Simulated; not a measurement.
# GaCuSe2: the cost of one run

Method: reference: DFT r2SCAN, plane waves, PAW, scalar-relativistic, no spin polarisation.

### Step 1. The system as given

It takes space group I-42d (No. 122, tetragonal). Conventional cell: a = 5.617 Å, b = 5.617 Å, c = 11.161 Å, α = 90.00°, β = 90.00°, γ = 90.00°. Cu (site symmetry -4) has 4 Se at 2.43 Å as nearest neighbours. Se (site symmetry 2) is surrounded by 2 Cu at 2.43 Å and 2 Ga at 2.43 Å. Around Ga (site symmetry -4) lie 4 Se at 2.43 Å.

Structure file:

```cif
data_structure
_symmetry_space_group_name_H-M 'I-42d'
_symmetry_Int_Tables_number 122
_cell_length_a 5.6169
_cell_length_b 5.6169
_cell_length_c 11.1608
_cell_angle_alpha 90.000
_cell_angle_beta 90.000
_cell_angle_gamma 90.000
_cell_volume 352.12
loop_
_atom_site_label
_atom_site_type_symbol
_atom_site_symmetry_multiplicity
_atom_site_Wyckoff_symbol
_atom_site_fract_x
_atom_site_fract_y
_atom_site_fract_z
_atom_site_occupancy
Cu1 Cu 4 a 0.00000 0.00000 0.00000 1
Se1 Se 8 d 0.75000 0.75000 0.62500 1
Ga1 Ga 4 b 0.50000 0.50000 0.00000 1
```

### Step 2. Baseline

Contents of input.yaml:

```yaml
crystal:
  lattice:
    - [0.0, 5.616945, 0.0]
    - [5.616945, 0.0, 0.0]
    - [2.808472, 2.808472, -5.580398]
  atoms:
    - { symbol: Cu, position: [0.0, 0.0, 0.0] }
    - { symbol: Cu, position: [0.75, 0.25, 0.5] }
    - { symbol: Se, position: [0.375, 0.375, 0.75] }
    - { symbol: Se, position: [0.625, 0.125, 0.25] }
    - { symbol: Se, position: [0.875, 0.875, 0.75] }
    - { symbol: Se, position: [0.125, 0.625, 0.25] }
    - { symbol: Ga, position: [0.5, 0.5, 0.0] }
    - { symbol: Ga, position: [0.25, 0.75, 0.5] }
  symmetry: { tolerance: 0.0003 }
kpoints:
  mp_grid: { grid: [4, 4, 4], shift: [0, 0, 0] }
magnetization:
  spin_polarized: false
scf:
  occupations: { method: methfessel_paxton, width: 0.1225 }
hamiltonian:
  pseudopotentials: { kind: paw }
  xc: r2scan
basis:
  ecutwfc: 500
output:
  forces: true
  stress: true
  eigenvalues: true
```

Command:

```console
dft run input.yaml --threads 1 --pin off --max-ram 2560MiB --backend cpu --events-out ev --progress --plain --runs-dir out
```

Q: Estimate wall time and peak memory on 1 thread of Intel Xeon 6975P-C (Granite Rapids), shared host.

About 17 s, with a peak of 0.94 GiB.
